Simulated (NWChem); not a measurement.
# C2H6GeO2 (SMILES C[O][Ge][O]C) at 4 levels

Aim: a comparison of 4 runs (HF/STO-3G, HF/3-21G, B3LYP/6-31G*) of C2H6GeO2. 

The calculation is run with NWChem 7.3.0.

## (1) The system as given

C2H6GeO2: 11 atoms, total charge 0, spin state singlet. As SMILES, `C[O][Ge][O]C`. Geometry: relaxed at PBE0-D4/def2-TZVP. This is one conformer, not always the lowest.

Bond lengths: C1–O2 1.411 Å, O2–Ge3 1.770 Å, Ge3–O4 1.795 Å, O4–C5 1.406 Å, C1–H6 1.094 Å, C1–H7 1.094 Å, C1–H8 1.092 Å, C5–H9 1.094 Å, C5–H10 1.099 Å, C5–H11 1.094 Å. Some angles: C1–O2–Ge3 128.4°, O2–Ge3–O4 98.0°, Ge3–O4–C5 121.5°, O2–C1–H6 109.1°, O2–C1–H7 109.2°, O2–C1–H8 112.2°, O4–C5–H9 109.8°, O4–C5–H10 112.9°, O4–C5–H11 109.8°, H6–C1–H7 108.2°.

## (2) Energy and forces at HF/STO-3G (run 1)

Input file mymol.nw:

```
echo
start mymol
title "C2H6GeO2"
memory stack 880 mb heap 220 mb global 1100 mb

geometry units bohr noautosym nocenter noautoz
  C  -1.09245067  0.54367421  3.92722883
  O   1.39499583 -0.30613563  3.47917477
  Ge  2.87729700 -0.93919388  0.54802058
  O   0.26777419 -0.16251645 -1.47568713
  C   0.45731372 -0.35413468 -4.11865809
  H  -2.05866764 -0.81163737  5.15385006
  H  -1.02309772  2.36385841  4.90554005
  H  -2.17035045  0.76042579  2.18036600
  H   0.11546227  1.49345056 -4.98264087
  H   2.32077265 -1.02064108 -4.74831483
  H  -0.96602799 -1.67467529 -4.83013997
end

basis spherical bse
  C library STO-3G
  O library STO-3G
  Ge library STO-3G
  H library STO-3G
end

scf
  thresh 1e-08
  maxiter 80
  print medium
end

task scf gradient
```

On the command line:

```sh
$ nwchem mymol.nw > mymol.out
```

The log of the run:

```text
[...]
  functions       =    44
[...]
  wavefunction    = RHF
[...]
         Total SCF energy =  -2277.755140421424
      One-electron energy =  -3923.514939936506
      Two-electron energy =   1279.926913970642
 Nuclear repulsion energy =    365.832885544440
        Time for solution =      8.3s
[...]
                         RHF ENERGY GRADIENTS
    atom               coordinates                        gradient
                 x          y          z           x          y          z
   1 C      -1.092451   0.543674   3.927229   -0.001417   0.000747   0.007193
   2 O       1.394996  -0.306136   3.479175   -0.035829   0.014261   0.047588
   3 Ge      2.877297  -0.939194   0.548021    0.057727  -0.019862  -0.011437
   4 O       0.267774  -0.162516  -1.475687   -0.029092   0.007070  -0.056781
   5 C       0.457314  -0.354135  -4.118658   -0.010768   0.003711   0.003476
   6 H      -2.058668  -0.811637   5.153850    0.004381  -0.001155  -0.000319
   7 H      -1.023098   2.363858   4.905540    0.004223  -0.001785  -0.000374
   8 H      -2.170350   0.760426   2.180366    0.005818  -0.001931  -0.000926
   9 H       0.115462   1.493451  -4.982641    0.000454  -0.000143   0.003826
  10 H       2.320773  -1.020641  -4.748315    0.003870  -0.001136   0.003951
  11 H      -0.966028  -1.674675  -4.830140    0.000633   0.000223   0.003803
[...]
```

It took 11 s on 1 thread of Intel Xeon Platinum 8259CL at 2.50GHz (Skylake/Cascade Lake), shared host; peak memory 0.1 GiB.

## (3) Energy and gradient at HF/3-21G (run 2)

Input file c2h6geo2.nw:

```
start c2h6geo2
title "C2H6GeO2"
memory 2200 mb
charge 0

geometry units angstroms noautosym nocenter noautoz
   C    -0.578100    0.287700    2.078200
   O     0.738200   -0.162000    1.841100
   Ge    1.522600   -0.497000    0.290000
   O     0.141700   -0.086000   -0.780900
   C     0.242000   -0.187400   -2.179500
   H    -1.089400   -0.429500    2.727300
   H    -0.541400    1.250900    2.595900
   H    -1.148500    0.402400    1.153800
   H     0.061100    0.790300   -2.636700
   H     1.228100   -0.540100   -2.512700
   H    -0.511200   -0.886200   -2.556000
end

basis spherical bse
   C library 3-21G
   O library 3-21G
   Ge library 3-21G
   H library 3-21G
end

scf
   thresh 1e-08
   maxiter 80
end

task scf gradient
```

On the command line:

```sh
$ nwchem c2h6geo2.nw > c2h6geo2.out
```

The log of the run:

```text
[...]
  functions       =    70
[...]
  wavefunction    = RHF
[...]
         Total SCF energy =  -2293.086280374506
      One-electron energy =  -3924.955166058511
      Two-electron energy =   1266.035973764957
 Nuclear repulsion energy =    365.832911919047
        Time for solution =      8.4s
[...]
                         RHF ENERGY GRADIENTS
    atom               coordinates                        gradient
                 x          y          z           x          y          z
   1 C      -1.092451   0.543674   3.927229    0.022821  -0.007877  -0.009880
   2 O       1.394996  -0.306136   3.479175   -0.025374   0.010248   0.037199
   3 Ge      2.877297  -0.939194   0.548021    0.028495  -0.010229  -0.014478
   4 O       0.267774  -0.162516  -1.475687   -0.026778   0.007387  -0.033750
   5 C       0.457314  -0.354135  -4.118658    0.005821  -0.000866   0.023849
   6 H      -2.058667  -0.811637   5.153850   -0.001959  -0.005717   0.003895
   7 H      -1.023098   2.363858   4.905540    0.001941   0.006115   0.002902
   8 H      -2.170350   0.760426   2.180366   -0.004341   0.000805  -0.007077
   9 H       0.115462   1.493450  -4.982641   -0.001365   0.007466  -0.001292
  10 H       2.320772  -1.020641  -4.748314    0.006375  -0.002218  -0.000678
  11 H      -0.966028  -1.674675  -4.830140   -0.005636  -0.005116  -0.000690
[...]
```

It took 11 s on 1 thread of Intel Xeon Platinum 8259CL at 2.50GHz (Skylake/Cascade Lake), shared host; peak memory 0.1 GiB.

## (4) Energy and gradient at B3LYP/6-31G(d) (spherical functions) (run 3)

Input file m1.nw:

```
start m1
memory 2200 mb

geometry units angstrom noautosym nocenter noautoz
  C       -0.578100       0.287700       2.078200
  O        0.738200      -0.162000       1.841100
  Ge       1.522600      -0.497000       0.290000
  O        0.141700      -0.086000      -0.780900
  C        0.242000      -0.187400      -2.179500
  H       -1.089400      -0.429500       2.727300
  H       -0.541400       1.250900       2.595900
  H       -1.148500       0.402400       1.153800
  H        0.061100       0.790300      -2.636700
  H        1.228100      -0.540100      -2.512700
  H       -0.511200      -0.886200      -2.556000
end

basis spherical bse
  * library 6-31G*
end

dft
  xc b3lyp
  grid fine
  convergence energy 1e-08
  iterations 100
  mulliken
  print low
end

task dft gradient
```

On the command line:

```sh
$ nwchem m1.nw > m1.out
```

The log of the run:

```text
[...]
 d= 0,ls=0.0,diis     1  -2306.9424900158 -2.67D+03  1.71D-02  9.08D-01     5.8
[...]
 d= 0,ls=0.0,diis    11  -2307.0545558481 -1.36D-09  2.21D-07  6.74D-10    49.0
         Total DFT energy =    -2307.054555848088
      One electron energy =    -3936.744140524147
           Coulomb energy =     1373.266967478879
    Exchange-Corr. energy =     -109.410294721867
 Nuclear repulsion energy =      365.832911919047
[...]
                         DFT ENERGY GRADIENTS
    atom               coordinates                        gradient
                 x          y          z           x          y          z
   1 C      -1.092451   0.543674   3.927229    0.005836  -0.001846  -0.000145
   2 O       1.394996  -0.306136   3.479175   -0.002440   0.000366  -0.009226
   3 Ge      2.877297  -0.939194   0.548021   -0.013472   0.004673   0.003468
   4 O       0.267774  -0.162516  -1.475687    0.008537  -0.002906  -0.000760
   5 C       0.457314  -0.354135  -4.118658   -0.000699   0.000411   0.004922
   6 H      -2.058667  -0.811637   5.153850    0.001035   0.001300  -0.001393
   7 H      -1.023098   2.363858   4.905540   -0.000009  -0.001906  -0.001199
   8 H      -2.170350   0.760426   2.180366    0.000831  -0.000180   0.001134
   9 H       0.115462   1.493450  -4.982641    0.000446  -0.001854   0.001178
  10 H       2.320772  -1.020641  -4.748314   -0.001621   0.000597   0.000992
  11 H      -0.966028  -1.674675  -4.830140    0.001556   0.001344   0.001029
[...]
```

Run time: 64 s. Hardware: 1 thread of Intel Xeon Platinum 8259CL at 2.50GHz (Skylake/Cascade Lake), shared host; peak memory 0.13 GiB.

## (5) Energy and gradient at B3LYP/6-31G(d) (Cartesian functions) (run 4)

Input file job.xyz:

```xyz
11
C2H6GeO2
C     -0.578100     0.287700     2.078200
O      0.738200    -0.162000     1.841100
Ge     1.522600    -0.497000     0.290000
O      0.141700    -0.086000    -0.780900
C      0.242000    -0.187400    -2.179500
H     -1.089400    -0.429500     2.727300
H     -0.541400     1.250900     2.595900
H     -1.148500     0.402400     1.153800
H      0.061100     0.790300    -2.636700
H      1.228100    -0.540100    -2.512700
H     -0.511200    -0.886200    -2.556000
```

Input file run.py:

```python
from ase.io import read
from ase.calculators.nwchem import NWChem

system = read('job.xyz')

calc = NWChem(
    label='job',
    theory='dft',
    memory='2200 mb',
    basis='6-31G*',
    dft={'xc': 'b3lyp', 'mult': '1', 'grid': 'fine', 'convergence': 'energy 1e-08', 'iterations': '100', 'mulliken': None},
)
system.calc = calc

forces = system.get_forces()
print(f"energy = {system.get_potential_energy():.6f} eV")
print("forces (eV/A):")
for s, f in zip(system.symbols, forces):
    print(f"{s:2s} {f[0]:10.5f} {f[1]:10.5f} {f[2]:10.5f}")
print("dipole (e A):", system.get_dipole_moment().round(4))
```

On the command line:

```sh
$ export ASE_NWCHEM_COMMAND="nwchem PREFIX.nwi > PREFIX.nwo"
$ python run.py
```

The log of the run:

```text
energy = -62778.409449 eV
forces (eV/A):
C    -0.31445    0.09976    0.00838
O     0.16620   -0.03301    0.46074
Ge    0.65887   -0.22795   -0.15550
O    -0.42413    0.14496    0.04875
C     0.03065   -0.02021   -0.27048
H    -0.05353   -0.06489    0.07117
H    -0.00108    0.09657    0.06150
H    -0.04679    0.01075   -0.05590
H    -0.02149    0.09343   -0.06114
H     0.08346   -0.03085   -0.05394
H    -0.07775   -0.06855   -0.05358
dipole (e A): [-0.092   0.0168 -0.2835]
```

The calculator wrote job.nwi:

```
title "job"

permanent_dir job

scratch_dir job

start job

geometry units angstrom nocenter noautosym noautoz
  C  -5.7809999999999995e-01 2.8770000000000001e-01 2.0781999999999998e+00
  O  7.3819999999999997e-01 -1.6200000000000001e-01 1.8411000000000000e+00
  Ge 1.5226000000000000e+00 -4.9700000000000000e-01 2.8999999999999998e-01
  O  1.4169999999999999e-01 -8.5999999999999993e-02 -7.8090000000000004e-01
  C  2.4199999999999999e-01 -1.8740000000000001e-01 -2.1795000000000000e+00
  H  -1.0893999999999999e+00 -4.2949999999999999e-01 2.7273000000000001e+00
  H  -5.4139999999999999e-01 1.2508999999999999e+00 2.5958999999999999e+00
  H  -1.1485000000000001e+00 4.0239999999999998e-01 1.1537999999999999e+00
  H  6.1100000000000002e-02 7.9030000000000000e-01 -2.6366999999999998e+00
  H  1.2281000000000000e+00 -5.4010000000000002e-01 -2.5127000000000002e+00
  H  -5.1119999999999999e-01 -8.8619999999999999e-01 -2.5560000000000000e+00
end

memory 2200 mb

basis noprint
   * library 6-31G*
end

dft
  xc b3lyp
  mult 1
  grid fine
  convergence energy 1e-08
  iterations 100
  mulliken
end

task dft gradient
```

job.nwo:

```text
Northwest Computational Chemistry Package (NWChem) 7.3.0
             --------------------------------------------------------

           Job information
           ---------------

    nwchem branch   = 7.3.0
    use scalapack   = T
    input           = job.nwi
    prefix          = job.
    data base       = job/job.db
    status          = startup
    nproc           =        1

           Memory information
           ------------------

[... 5 lines left out ...]
    hardfail = no
[... 109 lines left out ...]
  convergence criterion.
[... 43 lines left out ...]
          Spatial weights used:  Erf1
[... 32 lines left out ...]
 1-e energy   =   -3933.126125
[... 44 lines left out ...]
           Coulomb energy =     1373.221191712497
[... 819 lines left out ...]
          Convergence on density requested:  1.00D-05
[... 29 lines left out ...]
          total energy or number of iterations.
[... 36 lines left out ...]
                 ----------------------------------------
                 |  Time  |  1-e(secs)   |  2-e(secs)   |
                 ----------------------------------------
                 |  CPU   |       0.02   |      10.98   |
                 ----------------------------------------
                 |  WALL  |       0.02   |      10.98   |
                 ----------------------------------------

 Task  times  cpu:       64.8s     wall:       64.8s
 Total times  cpu:       64.8s     wall:       64.8s
```

Run time: 66 s. Hardware: 1 thread of Intel Xeon Platinum 8259CL at 2.50GHz (Skylake/Cascade Lake), shared host; peak memory 0.13 GiB.

## (6) Overview of the runs

```
run                               level  iteration cap  module   energy (Eh)  dipole moment (D)  HOMO energy (eV)  LUMO energy (eV)  wall time
  1                           HF/STO-3G             80     scf  -2277.755140               1.06             -6.79              5.73       11 s
  2                            HF/3-21G             80     scf  -2293.086280               1.78             -9.74              1.78       11 s
  3  B3LYP/6-31G* (spherical functions)            100     dft  -2307.054556                  –                 –                 –       64 s
  4  B3LYP/6-31G* (Cartesian functions)            100     dft  -2307.064013               1.43             -7.06             -1.51       66 s
```

## (7) What came out

| quantity | value |
| --- | --- |
| run 4: total energy | -2307.06401 Eh |
| run 4: dipole moment | 1.43 D |
| run 4: HOMO energy | -7.06 eV |
| run 4: LUMO energy | -1.51 eV |
| run 4: HOMO–LUMO gap | 5.55 eV |
| run 4: largest force on an atom | 0.714 eV/Å |

Over runs 1, 2, 4 the dipole moment (its size) runs from 1.06 D (HF/STO-3G) to 1.78 D (HF/3-21G). Over runs 1, 2, 4 the HOMO–LUMO gap runs from 5.55 eV (B3LYP/6-31G*) to 12.52 eV (HF/STO-3G). The two ends differ in method and basis. In run 1 the basis is minimal, so the values are rough. All runs together took 2.5 min, the longest 66 s.
